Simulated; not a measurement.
# interstitial Li in Si: molecular dynamics, part 3 of 3

The plan is to see whether the interstitial stays in its void or moves on. The start is relaxed first. Runs: 200 steps of 1 fs at constant energy, with velocities drawn for 1800 K; 300 steps of 1 fs under a Nosé-Hoover thermostat at 1260 K. The host cell (diamond) has 16 atoms, cell charge +1; the extra atom is the last.

DFT LDA, plane waves, PAW, scalar-relativistic, no spin polarisation.

### Step 10. Positions and forces

Positions (Å) and forces (eV/Å):

```xyz
17
Lattice="0.000 5.430 5.430 5.430 0.000 5.430 5.430 5.430 0.000" Properties=species:S:1:pos:R:3:forces:R:3 pbc="T T T" time_fs=50.0 T=978 dE=0.6989
Si    0.244    0.192   -0.101   -1.290   -1.100    0.127
Si    1.459    1.468    1.308   -0.129    0.295    0.445
Si    2.666    2.826   -0.114   -0.090    0.922    0.699
Si    4.268    4.103    1.238   -0.985    1.027   -0.561
Si    2.716    0.092    2.651   -1.855    0.370    1.524
Si    4.115    1.431    4.058    1.413    0.040   -1.248
Si    5.448    2.740    2.576   -0.491   -2.746   -1.362
Si    6.482    3.926    3.990    1.373    3.016    1.860
Si   -0.158    2.412    2.701    1.567    2.878   -0.321
Si    1.382    3.954    4.235   -0.168   -1.326   -0.881
Si    2.791    5.187    2.866    0.034   -0.367   -1.022
Si    3.855    6.832    4.042    0.018   -1.090    0.653
Si    2.925    2.648    5.528   -1.272    1.290    0.979
Si    4.037    4.228    6.996    1.436   -2.900   -1.103
Si    5.106    5.552    5.504    2.370   -0.273   -0.229
Si    7.029    6.664    6.937   -1.650    0.504   -0.228
Li    7.865    5.578    5.012   -0.281   -0.540    0.667
17
Lattice="0.000 5.430 5.430 5.430 0.000 5.430 5.430 5.430 0.000" Properties=species:S:1:pos:R:3:forces:R:3 pbc="T T T" time_fs=100.0 T=1137 dE=0.9209
Si   -0.072   -0.060   -0.199    2.193    1.314   -0.232
Si    1.254    1.573    1.137   -0.170   -1.567    1.001
Si    2.713    2.881   -0.017    0.226   -0.576   -1.548
Si    4.079    4.295    1.236   -0.694   -2.096    2.104
Si    2.540    0.039    2.683    1.725    2.398   -1.875
Si    4.189    1.450    3.915   -0.697    0.005   -0.909
Si    5.430    2.761    2.417   -0.158    1.097    1.248
Si    6.751    4.188    3.908   -1.427   -1.812    1.654
Si    0.006    2.555    2.865   -2.438   -0.986   -2.116
Si    1.241    3.584    4.293    0.419    2.332    0.430
Si    2.452    5.080    2.863    1.480    0.549    0.474
Si    3.942    6.549    4.130    0.177    0.767    0.230
Si    2.916    2.721    5.499    1.219    0.399    1.423
Si    4.202    4.278    6.921   -0.579   -1.697    0.708
Si    5.535    5.450    5.539    0.611    0.951   -0.509
Si    7.069    6.862    7.115   -0.820   -0.508   -1.603
Li    8.347    5.781    5.451   -1.068   -0.570   -0.480
17
Lattice="0.000 5.430 5.430 5.430 0.000 5.430 5.430 5.430 0.000" Properties=species:S:1:pos:R:3:forces:R:3 pbc="T T T" time_fs=150.0 T=1267 dE=1.5103
Si   -0.096    0.020   -0.134   -0.968   -1.573   -0.408
Si    1.147    1.341    1.228   -0.567    0.807   -0.665
Si    2.659    2.473   -0.181   -0.504    1.354    1.104
Si    3.669    3.871    1.485    1.486    0.767   -0.104
Si    2.751    0.330    2.389    0.303   -2.290    0.906
Si    4.105    1.516    3.736   -0.336   -0.862    2.975
Si    5.452    2.914    2.777    0.359    1.786   -1.167
Si    6.929    4.218    4.059    0.089   -1.873   -2.896
Si   -0.261    2.564    2.650    2.204   -1.289    2.345
Si    1.243    3.841    4.109    0.211    0.259    0.715
Si    2.655    5.415    3.044   -1.306   -0.608   -1.709
Si    4.179    6.528    4.269    0.021    0.866   -1.122
Si    3.025    2.709    5.641   -1.351   -0.020   -2.273
Si    4.303    4.088    6.861   -1.355    2.480   -0.952
Si    5.677    5.366    5.460   -0.201    1.176    2.349
Si    6.865    7.100    6.946    0.581   -2.169   -0.030
Li    8.108    5.433    5.316    1.335    1.189    0.930
17
Lattice="0.000 5.430 5.430 5.430 0.000 5.430 5.430 5.430 0.000" Properties=species:S:1:pos:R:3:forces:R:3 pbc="T T T" time_fs=200.0 T=1531 dE=1.2107
Si   -0.263   -0.507    0.031    0.473    3.389   -0.140
Si    1.021    1.095    1.258    1.676    0.872    0.551
Si    2.601    2.611   -0.017   -0.219   -1.963    0.166
Si    3.871    3.897    1.426   -1.217   -1.073    1.276
Si    2.871    0.133    2.582   -0.152   -0.182   -0.503
Si    4.186    1.409    4.190   -0.473    0.168   -1.042
Si    5.403    2.982    2.824    0.154   -1.507    0.590
Si    7.113    4.037    3.894   -0.616    1.428    0.616
Si    0.114    2.663    2.811   -1.314   -0.023   -1.234
Si    1.293    4.292    4.080   -0.435   -0.975   -2.195
Si    2.708    5.480    2.755    0.316    1.128    0.008
Si    4.160    6.702    4.122    0.585    0.378    0.662
Si    2.601    2.968    5.194    1.341   -2.408    1.994
Si    4.020    3.937    6.686    1.914    1.302    0.750
Si    5.807    5.506    5.459   -2.419   -0.988   -0.152
Si    6.794    7.045    6.957    0.099    0.308   -0.817
Li    8.126    5.605    5.673    0.287    0.148   -0.530
17
Lattice="0.000 5.430 5.430 5.430 0.000 5.430 5.430 5.430 0.000" Properties=species:S:1:pos:R:3:forces:R:3 pbc="T T T" time_fs=250.0 T=1215 dE=1.1672
Si   -0.089   -0.042    0.173    0.935   -1.063   -0.145
Si    1.445    1.263    1.572   -0.631   -2.498   -0.252
Si    2.568    2.424    0.105    1.246    2.365   -1.403
Si    3.922    3.778    1.623    0.267    0.903   -0.916
Si    2.978   -0.185    2.752   -1.861    1.299    1.229
Si    4.038    1.339    4.204    0.638   -0.041   -0.200
Si    5.464    2.634    2.893   -0.746   -0.220   -0.254
Si    6.693    4.101    4.080    1.845   -0.903    0.184
Si    0.009    2.672    2.538    0.344    1.188   -0.327
Si    1.343    4.144    3.637    0.771    1.138    2.259
Si    2.850    5.728    2.580   -0.845   -0.312    0.776
Si    4.277    6.998    4.069   -2.108   -1.277    0.736
Si    2.633    2.827    5.358    0.064    1.352   -1.075
Si    4.224    4.196    6.682   -2.330   -3.577    1.023
Si    5.338    5.381    5.389    2.156    3.127   -1.880
Si    6.574    7.050    6.589    0.761   -1.299    0.877
Li    8.267    5.368    5.702   -0.507   -0.184   -0.633
17
Lattice="0.000 5.430 5.430 5.430 0.000 5.430 5.430 5.430 0.000" Properties=species:S:1:pos:R:3:forces:R:3 pbc="T T T" time_fs=300.0 T=1041 dE=0.5007
Si    0.262   -0.122    0.139   -1.729    2.271    0.697
Si    1.559    1.093    1.510    0.315    2.551    0.442
Si    2.806    2.755    0.154   -0.876   -0.492    0.337
Si    4.213    4.277    1.430   -1.003   -2.106    1.269
Si    2.704   -0.185    3.017    0.379   -1.039   -1.138
Si    4.178    1.284    4.268    0.164   -0.720   -0.568
Si    5.308    2.468    2.658    0.080    0.623   -0.938
Si    6.554    3.689    4.120    0.629    1.768    0.786
Si    0.121    2.849    2.563   -0.143   -0.529    0.157
Si    1.350    4.362    4.035    0.623   -3.811   -1.685
Si    2.689    5.540    2.760    0.770    1.477   -1.817
Si    3.925    7.107    3.903    1.491   -0.226    0.131
Si    2.690    2.724    5.254    0.062    1.327    0.227
Si    3.945    4.023    6.747    0.848    1.126   -0.165
Si    5.252    5.576    5.198   -0.160   -1.098    0.695
Si    6.799    6.882    6.582   -1.334   -0.767    1.005
Li    7.909    5.307    5.326   -0.117   -0.355    0.565
```

On run 2: Against a set 1260 K the second half averages 1392 K with a spread of 151 K (in equilibrium 17 atoms would scatter by about 257 K, over a far longer run). The conserved energy strays from its start by at most 0.17 meV/atom, 0.1 % of the mean kinetic energy, which is good for a step of 1 fs. The farthest move is 0.91 Å against a mean nearest distance of 2.3 Å: a large displacement, and the run is too short to tell whether atoms leave their places. The interstitial Li17 strays up to 0.93 Å from where this run began and ends 0.58 Å from it (the host's drift taken out), so it has kept its site.

### Step 11. Summary of results

This closing draws on all 3 parts.

| quantity | value |
| --- | --- |
| relaxation of the start | 2 moves, 0.100 eV lower |
| run 1: length | 200 steps of 1 fs |
| run 1: temperature, first and last step | 1800 and 782 K |
| run 1: temperature, second half | mean 916 K, from 669 to 1211 K |
| run 1: potential energy, second half | +108 meV/atom from this run's first step |
| run 1: largest change of the total energy | 0.26 meV/atom |
| run 1: mean square displacement, second half | Li 0.112, Si 0.045 Å² |
| run 2: length | 300 steps of 1 fs |
| run 2: temperature, first and last step | 1260 and 1041 K |
| run 2: temperature, second half | mean 1392 K, from 1041 to 1655 K |
| run 2: potential energy, second half | +58 meV/atom from this run's first step |
| run 2: largest change of the conserved energy | 0.17 meV/atom |
| run 2: mean square displacement, second half | Li 0.199, Si 0.154 Å² |

**Reading.** Mean temperatures of the second halves: 916 K, 1392 K. In the last run: the interstitial Li17 strays up to 0.93 Å from where this run began and ends 0.58 Å from it (the host's drift taken out), so it has kept its site. A run of 300 fs with 17 atoms shows the motion but fixes no equilibrium value. The charged cell sits in a uniform background, with no correction for images. Accuracy level and mesh were kept low to afford the steps.

Wall times with 17 atoms in the input: LDA relaxation, 12 s; LDA dynamics run (2 runs), 9.5 to 15 min each. They ran on one thread of Arm Neoverse V2. Launch command: `dft run input.yaml --threads 1 --pin off --max-ram 3072MiB --backend cpu --events-out ev --progress --plain --runs-dir out`. Each time covers all that its run computed. The machines were shared with other jobs. The program was a development build.
